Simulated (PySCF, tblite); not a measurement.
# C6H9GeNSi: geometry, infrared bands and NMR shifts

Wanted: the infrared bands and NMR shifts of C6H9GeNSi (`C=C(C#N)[SiH2]C#[C][GeH2][CH3]`), by calculation.

The runs use tblite 0.8.0 and PySCF 2.14.0, with density-fitted response routines of our own; the level of theory stands in each step. All values are computed, except where a source is named. Atoms count from 0, in the outputs and in this text.

## 1. The molecule as given

18 atoms, charge 0, multiplicity 1; geometry from: force field or distance geometry start.

Bonds of the start (Å): C0–C1 1.33, C1–C2 1.43, C2–N3 1.17, C1–Si4 1.82, Si4–C5 1.82, C5–C6 1.22, C6–Ge7 1.91, Ge7–C8 1.91, C0–H9 1.08, C0–H10 1.10, Si4–H11 1.49, Si4–H12 1.48, Ge7–H13 1.57, Ge7–H14 1.54, C8–H15 1.12, C8–H16 1.12, C8–H17 1.11.

## 2. Relaxing the molecule with GFN2-xTB

The job: settings as JSON, then the geometry in Å.

```
{"job": {"kind": "relax", "xc": "GFN2-xTB", "basis": "xTB"}, "charge": 0, "multiplicity": 1}
C     -3.967200     0.117300     0.020600
C     -2.689900     0.127300    -0.348500
C     -2.110000     1.358100    -0.787300
N     -1.669900     2.364500    -1.181900
Si    -1.775100    -1.445200    -0.213200
C      0.005500    -1.096600    -0.299400
C      1.206900    -0.864700    -0.330800
Ge     3.092800    -0.534400    -0.357500
C      3.378100     1.353100    -0.238900
H     -4.596400     0.998300    -0.011200
H     -4.402800    -0.830300     0.363300
H     -2.073200    -2.123300     1.076100
H     -2.195900    -2.336600    -1.322000
H      3.707000    -1.031300    -1.715900
H      3.739400    -1.336400     0.781800
H      4.465500     1.632300    -0.246800
H      2.924000     1.839400    -1.135600
H      2.952600     1.814800     0.670600
```

Started as:

```sh
> OMP_NUM_THREADS=1 python probes_run.py task.json out
```

The driver reads the jobs from task.json and runs them one after another.

Standard output:

```text
step      E/eV     max force
  0    -648.72409    2.463
  1    -648.75458    6.050
  2    -648.90100    2.189
  3    -648.92411    2.167
  4    -648.94606    0.987
  5    -648.96159    0.461
  6    -648.97441    0.258
  7    -648.98486    0.316
  8    -648.98977    0.214
  9    -648.99565    0.192
 10    -649.00188    0.288
 11    -649.00779    0.277
 12    -649.01181    0.193
 13    -649.01453    0.135
 14    -649.01675    0.114
 15    -649.01886    0.156
 16    -649.02056    0.135
 17    -649.02171    0.073
 18    -649.02273    0.088
 19    -649.02401    0.119
 20    -649.02541    0.139
 21    -649.02650    0.087
 22    -649.02712    0.051
 23    -649.02752    0.056
 24    -649.02797    0.084
 25    -649.02845    0.074
 26    -649.02884    0.048
 27    -649.02914    0.045
 28    -649.02945    0.053
 29    -649.02980    0.059
 30    -649.03013    0.043
 31    -649.03039    0.051
 32    -649.03065    0.057
 33    -649.03099    0.083
 34    -649.03147    0.095
 35    -649.03204    0.076
 36    -649.03260    0.052
 37    -649.03310    0.044
 38    -649.03354    0.051
 39    -649.03394    0.053
 40    -649.03431    0.054
 41    -649.03465    0.048
 42    -649.03504    0.051
 43    -649.03548    0.057
 44    -649.03590    0.056
 45    -649.03622    0.043
 46    -649.03646    0.045
 47    -649.03669    0.044
 48    -649.03698    0.055
 49    -649.03733    0.055
 50    -649.03768    0.040
 51    -649.03797    0.035
 52    -649.03820    0.042
 53    -649.03845    0.049
 54    -649.03872    0.043
 55    -649.03898    0.046
 56    -649.03917    0.030
 57    -649.03929    0.029
 58    -649.03941    0.032
 59    -649.03954    0.030
 60    -649.03968    0.029
 61    -649.03976    0.021
 62    -649.03980    0.021
 63    -649.03986    0.023
 64    -649.03997    0.040
 65    -649.04016    0.059
 66    -649.04045    0.067
 67    -649.04075    0.053
 68    -649.04103    0.035
 69    -649.04135    0.058
 70    -649.04184    0.080
 71    -649.04260    0.089
 72    -649.04350    0.085
 73    -649.04428    0.055
 74    -649.04480    0.054
 75    -649.04523    0.060
 76    -649.04579    0.070
 77    -649.04644    0.067
 78    -649.04701    0.081
 79    -649.04750    0.071
 80    -649.04801    0.063
 81    -649.04886    0.086
 82    -649.04947    0.075
 83    -649.05036    0.072
 84    -649.05118    0.106
 85    -649.05199    0.090
 86    -649.05247    0.075
 87    -649.05273    0.167
 88    -649.05299    0.031
 89    -649.05313    0.039
 90    -649.05329    0.068
 91    -649.05347    0.077
 92    -649.05367    0.055
 93    -649.05382    0.032
 94    -649.05393    0.023
 95    -649.05402    0.019
 96    -649.05410    0.037
 97    -649.05418    0.022
 98    -649.05424    0.018
 99    -649.05429    0.019
100    -649.05435    0.034
101    -649.05442    0.038
102    -649.05449    0.031
103    -649.05455    0.016
104    -649.05459    0.011
105    -649.05462    0.026
106    -649.05464    0.021
107    -649.05466    0.014
108    -649.05469    0.022
109    -649.05473    0.031
110    -649.05477    0.025
111    -649.05482    0.017
112    -649.05484    0.017
113    -649.05486    0.014
114    -649.05491    0.020
115    -649.05498    0.025
116    -649.05508    0.028
117    -649.05517    0.018
118    -649.05522    0.018
119    -649.05524    0.013
120    -649.05527    0.012
121    -649.05531    0.012
122    -649.05534    0.013
123    -649.05538    0.019
124    -649.05542    0.016
125    -649.05546    0.014
126    -649.05550    0.013
127    -649.05553    0.010
128    -649.05555    0.011
129    -649.05557    0.011
130    -649.05559    0.009
```

Along the way: (not every step is listed)

```tsv
step	energy from step 0 (eV)	largest force (eV/Å)
0	0.0000	2.4627
1	-0.0305	6.0499
2	-0.1769	2.1894
3	-0.2000	2.1672
4	-0.2220	0.9869
5	-0.2375	0.4605
6	-0.2503	0.2578
7	-0.2608	0.3158
8	-0.2657	0.2136
19	-0.2999	0.1192
30	-0.3060	0.0425
41	-0.3106	0.0478
52	-0.3141	0.0420
63	-0.3158	0.0234
74	-0.3207	0.0545
85	-0.3279	0.0904
96	-0.3300	0.0369
107	-0.3306	0.0136
118	-0.3311	0.0179
125	-0.3314	0.0137
126	-0.3314	0.0127
127	-0.3314	0.0104
128	-0.3315	0.0106
129	-0.3315	0.0109
130	-0.3315	0.0087
```

Distances of close pairs at the start and the end, largest changes first:

```tsv
bond	before (Å)	after (Å)	change (Å)
C1–Si4	1.824	1.911	+0.087
Ge7–H13	1.571	1.502	-0.069
Ge7–C8	1.913	1.960	+0.048
C8–H15	1.123	1.087	-0.036
Ge7–H14	1.536	1.505	-0.031
C8–H16	1.117	1.087	-0.029
Si4–C5	1.816	1.843	+0.026
C1–C2	1.430	1.407	-0.023
```

The final coordinates are the input of the step that follows.

## 3. Harmonic vibrations with GFN2-xTB

The job: settings as JSON, then the geometry in Å.

```
{"job": {"kind": "ir", "xc": "GFN2-xTB", "basis": "xTB"}, "charge": 0, "multiplicity": 1}
C     -3.680520     0.414091     0.115455
C     -2.462066     0.081562    -0.308282
C     -1.576171     1.067859    -0.779397
N     -0.811135     1.833154    -1.163349
Si    -1.779423    -1.703419    -0.317900
C      0.046114    -1.454713    -0.282230
C      1.217093    -1.143847    -0.291553
Ge     2.994787    -0.469283    -0.345311
C      2.913963     1.487822    -0.269445
H     -4.039402     1.432735     0.107007
H     -4.365271    -0.330289     0.488080
H     -2.278037    -2.382910     0.880949
H     -2.209146    -2.366130    -1.554059
H      3.617976    -0.986868    -1.610391
H      3.738053    -1.075501     0.814228
H      3.876872     1.935927    -0.500231
H      2.177872     1.851564    -0.982145
H      2.609681     1.814564     0.722158
```

Standard output:

```text
mode    cm-1     km/mol
  1       3.7      1.87
  2      24.7      3.35
  3      27.1      1.90
  4      82.8      0.67
  5      94.5      0.93
  6     123.4      1.55
  7     141.0      2.34
  8     215.8     12.95
  9     237.8      6.96
 10     245.1      2.38
 11     253.2      2.73
 12     306.5      8.88
 13     355.9      1.64
 14     411.3      3.97
 15     413.5     51.06
 16     494.9     11.22
 17     503.4     89.55
 18     568.3     32.41
 19     597.8     25.37
 20     615.8     41.00
 21     624.6     48.36
 22     658.0    239.45
 23     697.1    297.63
 24     717.5      4.85
 25     764.6    247.62
 26     798.8    499.28
 27     823.5     86.45
 28     825.5     41.19
 29     839.8    105.01
 30     916.7     22.34
 31     936.7     13.67
 32    1170.9     21.55
 33    1327.5      3.54
 34    1412.6      2.44
 35    1447.3      0.88
 36    1451.8      0.53
 37    1643.7     18.85
 38    1952.2    342.09
 39    2004.4    473.73
 40    2225.6     26.56
 41    2230.7    375.38
 42    2245.1    248.15
 43    2354.4    143.92
 44    3012.0     22.11
 45    3015.4      9.97
 46    3019.3     26.49
 47    3074.5     28.09
 48    3106.8     24.59
```

Which atoms move in the most intense modes:

```tsv
cm⁻¹	km/mol	atoms
658	239.4	H13 38 %, H14 35 %
697	297.6	H12 32 %, H11 31 %
765	247.6	H11 47 %, H12 46 %
799	499.3	H15 26 %, C6 10 %
1952	342.1	H14 67 %, H13 32 %
2004	473.7	H13 66 %, H14 32 %
2231	375.4	H12 86 %
2245	248.2	H11 88 %
```

## 4. Shielding tensors: PBE0/pcSseg-1

Settings changed since step 3:

```diff
@@ -1,2 +1,2 @@
-{"job": {"kind": "ir", "xc": "GFN2-xTB", "basis": "xTB"}, "charge": 0, "multiplicity": 1}
+{"job": {"kind": "nmr", "xc": "PBE0", "basis": "pcSseg-1"}, "charge": 0, "multiplicity": 1}
 C     -3.680520     0.414091     0.115455
```

Level: GIAO PBE0/pcSseg-1 NMR shielding, non-relativistic, gas phase.

Standard output:

```text
coarse grid: 72280 points
cycle   1  E = -2654.0875555812  dE =  2.805e-01  |g| = 1.020e+00  |ddm| = 4.305e+00
cycle   2  E = -2653.9320002718  dE =  1.556e-01  |g| = 1.287e+00  |ddm| = 1.687e+00
cycle   3  E = -2654.1713971951  dE = -2.394e-01  |g| = 4.325e-01  |ddm| = 1.211e+00
cycle   4  E = -2654.2105694468  dE = -3.917e-02  |g| = 9.168e-02  |ddm| = 3.283e-01
cycle   5  E = -2654.2118700770  dE = -1.301e-03  |g| = 3.314e-02  |ddm| = 8.624e-02
cycle   6  E = -2654.2121286024  dE = -2.585e-04  |g| = 1.058e-02  |ddm| = 2.959e-02
cycle   7  E = -2654.2121550242  dE = -2.642e-05  |g| = 2.505e-03  |ddm| = 9.188e-03
cycle   8  E = -2654.2121564969  dE = -1.473e-06  |g| = 7.595e-04  |ddm| = 2.569e-03
final grid: 151552 points
cycle   9  E = -2654.2121580206  dE =  3.118e-07  |g| = 1.368e-03  |ddm| = 2.505e-03
cycle  10  E = -2654.2121566041  dE =  1.417e-06  |g| = 2.709e-03  |ddm| = 3.325e-03
cycle  11  E = -2654.2121584988  dE = -1.895e-06  |g| = 3.633e-04  |ddm| = 2.171e-03
cycle  12  E = -2654.2121585279  dE = -2.912e-08  |g| = 4.936e-05  |ddm| = 2.769e-04
cycle  13  E = -2654.2121585285  dE = -5.830e-10  |g| = 6.639e-06  |ddm| = 4.263e-05
converged SCF energy = -2654.2121585285

GIAO shielding tensors (ppm)
atom      isotropic    diamagn.    paramagn.     s11        s22        s33       span
  0 C       32.006     248.287    -216.282   -102.143     33.757    164.403    266.546
  1 C       60.256     266.468    -206.212    -52.350     69.040    164.079    216.429
  2 C       63.108     265.217    -202.109    -57.753    -46.029    293.105    350.858
  3 N      -56.217     344.179    -400.397   -188.302   -186.310    205.960    394.261
  4 Si     419.184     883.830    -464.647    395.994    418.236    443.321     47.327
  5 C       77.043     269.356    -192.313    -19.769    -12.430    263.329    283.098
  6 C       58.956     275.675    -216.719    -44.249    -39.578    260.693    304.942
  7 Ge    1528.161    2754.769   -1226.608   1456.234   1507.291   1620.959    164.725
  8 C      191.164     252.124     -60.960    184.231    192.401    196.861     12.630
  9 H       24.678      28.478      -3.800     20.080     24.218     29.736      9.656
 10 H       25.239      28.479      -3.240     21.116     24.731     29.871      8.754
 11 H       27.065      30.376      -3.311     23.542     25.483     32.168      8.626
 12 H       26.912      28.961      -2.050     23.510     25.126     32.100      8.591
 13 H       27.449      28.265      -0.817     20.583     22.519     39.243     18.660
 14 H       27.488      28.460      -0.972     20.705     22.379     39.381     18.676
 15 H       31.456      27.178       4.278     25.997     27.778     40.593     14.596
 16 H       30.469      33.636      -3.167     24.778     28.518     38.112     13.334
 17 H       31.021      32.995      -1.975     26.646     27.933     38.483     11.837
```

Wall time 93 s (1 thread of Arm Neoverse N1, shared host); peak memory 0.96 GiB.

Shifts follow as δ = σ(reference) − σ, with reference shieldings (ppm) from runs at the same level and on the same kind of geometry: 1H TMS 31.72, 13C TMS 186.9, 29Si TMS 349.2, 15N NH3 267.7, 73Ge GeMe4 1331. The references are single molecules in the gas phase, so shifts against H2O, NH3, PH3, H3PO4 or CFCl3 are not on the usual liquid scales and can be off by tens of ppm. Atoms listed in one row are averaged.

```tsv
atoms	environment	σ (ppm)	δ (ppm)
C0	terminal =CH2 carbon	32.0	154.9
C6	alkyne carbon	59.0	128.0
C1	fully substituted alkene carbon	60.3	126.7
C2	nitrile carbon	63.1	123.8
C5	alkyne carbon	77.0	109.9
C8	methyl carbon bonded to Ge	191.2	-4.2
H9	hydrogen on a terminal =CH2 carbon	24.68	7.04
H10	hydrogen on a terminal =CH2 carbon	25.24	6.48
H11, H12	hydrogen on a silicon bonded to 2 C	26.99	4.73
H13, H14	hydrogen on a germanium bonded to 2 C	27.47	4.25
H15, H16, H17	hydrogen on a methyl carbon bonded to Ge	30.98	0.73
N3	nitrile nitrogen	-56.2	323.9
Si4	silicon bonded to 2 C, 2 H	419.2	-70.0
Ge7	germanium bonded to 2 C, 2 H	1528	-197
```

Charges from the same density, by scheme (e):

```tsv
atoms	Mulliken	IAO	Hirshfeld	ESP fit
C0	-0.03	-0.24	-0.05	-0.34
C1	-0.54	-0.30	-0.07	-0.21
C2	0.17	0.15	0.07	0.48
N3	-0.26	-0.25	-0.21	-0.50
Si4	0.80	0.80	0.37	0.55
C5	-0.46	-0.35	-0.17	-0.24
C6	-0.20	-0.25	-0.13	-0.25
Ge7	0.51	0.68	0.37	0.66
C8	-0.55	-0.67	-0.19	-0.54
```

Mayer bond orders: C0–C1 1.92, C1–C2 1.06, C2–N3 2.96, C1–Si4 0.76, Si4–C5 0.98, C5–C6 2.70, C6–Ge7 0.77, Ge7–C8 1.02.

## 5. Results

```
                                                              quantity                                        value
                             strongest single infrared mode (GFN2-xTB)                         799 cm⁻¹, 499 km/mol
                                          zero-point energy (GFN2-xTB)                                72.9 kcal/mol
                                13C shifts against TMS (PBE0/pcSseg-1)  154.9, 128.0, 126.7, 123.8, 109.9, -4.2 ppm
1H shifts against TMS (PBE0/pcSseg-1, means over atoms taken as alike)             7.04, 6.48, 4.73, 4.25, 0.73 ppm
                                15N shifts against NH3 (PBE0/pcSseg-1)                                    323.9 ppm
                               29Si shifts against TMS (PBE0/pcSseg-1)                                    -70.0 ppm
                             73Ge shifts against GeMe4 (PBE0/pcSseg-1)                                     -197 ppm
```

In words: Over 130 steps the energy fell by 0.332 eV; of the close pairs, C1–Si4 changed most, 1.824 to 1.911 Å. No mode is imaginary among the 48: a minimum at this level. The strongest single mode, at 799 cm⁻¹, is spread over many atoms; the largest shares are those of H15, C6. Unscaled tight-binding wavenumbers are off by several per cent, some by more. Its intensities can rank the bands wrongly. C0 (terminal =CH2 carbon) lies farthest downfield among carbon, at 154.9 ppm; the olefinic region. At PBE0/pcSseg-1: The largest span, 394 ppm, is at N3, where the paramagnetic term is -400 ppm. Spin-orbit coupling is left out, which matters for shieldings and couplings at and beside the heavy atoms.
